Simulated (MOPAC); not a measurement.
# PM6 run of InNH3Cl (SMILES [NH2][InH][Cl])

What is the vertical ionisation energy of InNH3Cl at PM6? 

Program for the calculation: MOPAC 23.2.5.

## 1. The molecule

InNH3Cl: 6 atoms, total charge 0, spin state singlet. As SMILES, `[NH2][InH][Cl]`. Geometry: optimised at PM6.

Bond lengths: N1–In2 2.118 Å, In2–Cl3 2.366 Å, N1–H4 1.003 Å, N1–H5 1.005 Å, In2–H6 1.840 Å. Angles: N1–In2–Cl3 108.2°, N1–In2–H6 130.7°, Cl3–In2–H6 121.0°, In2–N1–H4 111.0°, In2–N1–H5 110.8°, H4–N1–H5 108.4°.

## 2. Vibrational wavenumbers at PM6

File run.mop:

```
PM6 THERMO(298,398,100) FORCE AUX(PRECISION=6) T=10M THREADS=1
ClH3InN

N     -1.118336 1     0.232392 1    -0.516947 1
In     0.807977 1     0.165152 1     0.360282 1
Cl     0.980955 1    -1.834410 1     1.613466 1
H     -1.057827 1     0.377857 1    -1.507964 1
H     -1.616905 1    -0.624717 1    -0.351252 1
H      2.190691 1     1.377981 1     0.312970 1
```

Run with:

```bash
$ mopac run.mop
```

run.out:

```text
MOPAC v23.2.5
PM6 CALCULATION RESULTS
[...]
           Empirical Formula: H3 N In Cl  =     6 atoms
      MOLECULAR POINT GROUP   :   C1
[...]
 DIPOLE           X         Y         Z       TOTAL
 POINT-CHG.     0.955    -4.907     0.853     5.071
 HYBRID        -0.763     1.645     0.771     1.970
 SUM            0.192    -3.262     1.624     3.649
          GRADIENT NORM =   0.03400
[...]
          ZERO POINT ENERGY      19.615 KCAL/MOL
[...]
 FREQUENCY           102.17         N 1 -- H 4         +39.8% (547.4%)     94.2%
[...]
 FREQUENCY           134.85         N 1 -- H 4         +38.7% (374.8%)      7.9%
[...]
 FREQUENCY          1569.52         N 1 -- H 5         +49.3% ( 58.8%)      3.2%
[...]
 FREQUENCY          2540.60         In2 -- H 6        +100.0% (100.0%)    100.0%
[...]
 FREQUENCY          2823.97         N 1 -- H 5         +60.8% ( 79.6%)     98.0%
[...]
 FREQUENCY          2859.66         N 1 -- H 4         +61.9% ( 77.4%)     99.1%
[...]
   TEMP. (K)   PARTITION FUNCTION   H.O.F.    ENTHALPY  HEAT CAPACITY ENTROPY
                                   KCAL/MOL   CAL/MOLE    CAL/K/MOL  CAL/K/MOL
 298.00  VIB.     0.9017D+01                  1594.7237    10.1799     9.7215
         ROT.     0.1213D+06                   888.2803     2.9808    26.2427
         INT.     0.1094D+07                  2483.0040    13.1607    35.9643
         TRA.     0.2092D+28                  1480.4672     4.9680    41.2498
         TOT.                        5.724    3963.4712    18.1287    77.2141
 298.00  VIB.     0.9017D+01                  1594.7237    10.1799     9.7215
         ROT.     0.1213D+06                   888.2803     2.9808    26.2427
[...]
           FORCE CONSTANT IN CARTESIAN COORDINATES (Millidynes/A)
    ATOM   CHEMICAL       X               Y               Z
   NUMBER   SYMBOL  FORCE CONSTANT  FORCE CONSTANT  FORCE CONSTANT
      1       N        5.250802        5.511393        3.146932
      2      In        5.970768        5.098839        0.534083
      3      Cl        0.358766        2.577138        0.030106
      4       H        1.201884        1.968315        2.436262
      5       H        1.224186        3.970558        0.450073
      6       H        1.672263        2.238327        0.078781
[...]
 * JOB ENDED NORMALLY *
[...]
```

Run time: 0.14 s. Hardware: 1 thread of AMD EPYC 7R43 (Zen 3), shared host.

## 3. The doublet cation: a single-point energy at PM6

File job.mop:

```
PM6 UHF CHARGE=1 DOUBLET DISP 1SCF AUX(PRECISION=9) THREADS=1
PM6 energy

N -1.118336 1 0.232392 1 -0.516947 1
In 0.807977 1 0.165152 1 0.360282 1
Cl 0.980955 1 -1.834410 1 1.613466 1
H -1.057827 1 0.377857 1 -1.507964 1
H -1.616905 1 -0.624717 1 -0.351252 1
H 2.190691 1 1.377981 1 0.312970 1
```

Run with:

```bash
$ mopac job.mop
```

job.out, shortened:

```text
MOPAC v23.2.5
PM6 CALCULATION RESULTS
[...]
           Empirical Formula: H3 N In Cl  =     6 atoms
      MOLECULAR POINT GROUP   :   C1
[...]
     SCF FIELD WAS ACHIEVED
[...]
                              SUM =        220.38462 KCAL/MOL = FINAL HEAT OF FORMATION
          TOTAL ENERGY            =       -520.10182 EV
          ELECTRONIC ENERGY       =      -1125.74969 EV
          CORE-CORE REPULSION     =        605.64786 EV
          COSMO AREA              =        112.74 SQUARE ANGSTROMS
          COSMO VOLUME            =         97.09 CUBIC ANGSTROMS
          IONIZATION POTENTIAL    =         15.414771 EV
          ALPHA SOMO LUMO (EV)    =        -15.454 -6.245
          BETA  SOMO LUMO (EV)    =        -15.415 -8.631
          NO. OF ALPHA ELECTRONS  =          9
          NO. OF BETA  ELECTRONS  =          8
          MOLECULAR WEIGHT        =        167.3034         POINT GROUP:  C1
[...]
                             CARTESIAN COORDINATES
   1    N       -1.118336000     0.232392000    -0.516947000
   2   In        0.807977000     0.165152000     0.360282000
   3   Cl        0.980955000    -1.834410000     1.613466000
   4    H       -1.057827000     0.377857000    -1.507964000
   5    H       -1.616905000    -0.624717000    -0.351252000
   6    H        2.190691000     1.377981000     0.312970000
           Empirical Formula: H3 N In Cl  =     6 atoms
      MOLECULAR POINT GROUP   :   C1
[...]
              NET ATOMIC CHARGES AND DIPOLE CONTRIBUTIONS
  ATOM NO.   TYPE          CHARGE      No. of ELECS.   s-Pop       p-Pop       d-Pop
    1          N          -0.096297        5.0963     1.55264     3.54366
    2         In           0.538224        2.4618     1.09466     1.36712
    3         Cl          -0.183593        7.1836     1.99817     5.18424     0.00119
    4          H           0.255493        0.7445     0.74451
    5          H           0.260476        0.7395     0.73952
    6          H           0.225697        0.7743     0.77430
 DIPOLE           X         Y         Z       TOTAL
 POINT-CHG.    -2.403     4.310    -4.780     6.870
 HYBRID        -1.895    -1.240    -0.352     2.292
 SUM           -4.298     3.070    -5.132     7.365
[...]
                    (S**2)  =    0.763283
[...]
 * JOB ENDED NORMALLY *
[...]
```

It took 0.06 s on 1 thread of AMD EPYC 7R43 (Zen 3), shared host.

## 4. Summary of results

Level: PM6.

| quantity | value |
| --- | --- |
| run 2, PM6: heat of formation | 5.7 kcal/mol |
| run 2, PM6: lowest harmonic wavenumber | 102 cm⁻¹ |
| run 2, PM6: highest harmonic wavenumber | 2860 cm⁻¹ |
| run 2, PM6: zero-point energy | 82.1 kJ/mol |
| doublet cation: total energy | -19.11339 Eh |
| doublet cation: HOMO energy (over α and β) | -15.41 eV |
| doublet cation: LUMO energy (over α and β) | -8.63 eV |
| doublet cation: heat of formation | 220.4 kcal/mol |
| doublet cation: ⟨S²⟩ | 0.763 |
| vertical ionisation energy (to the doublet cation) | 9.309 eV |

**Reading.** The vertical ionisation energy comes to 9.31 eV (898 kJ/mol). All 12 modes (run 2, PM6) are real, so the shape is a minimum at this level.
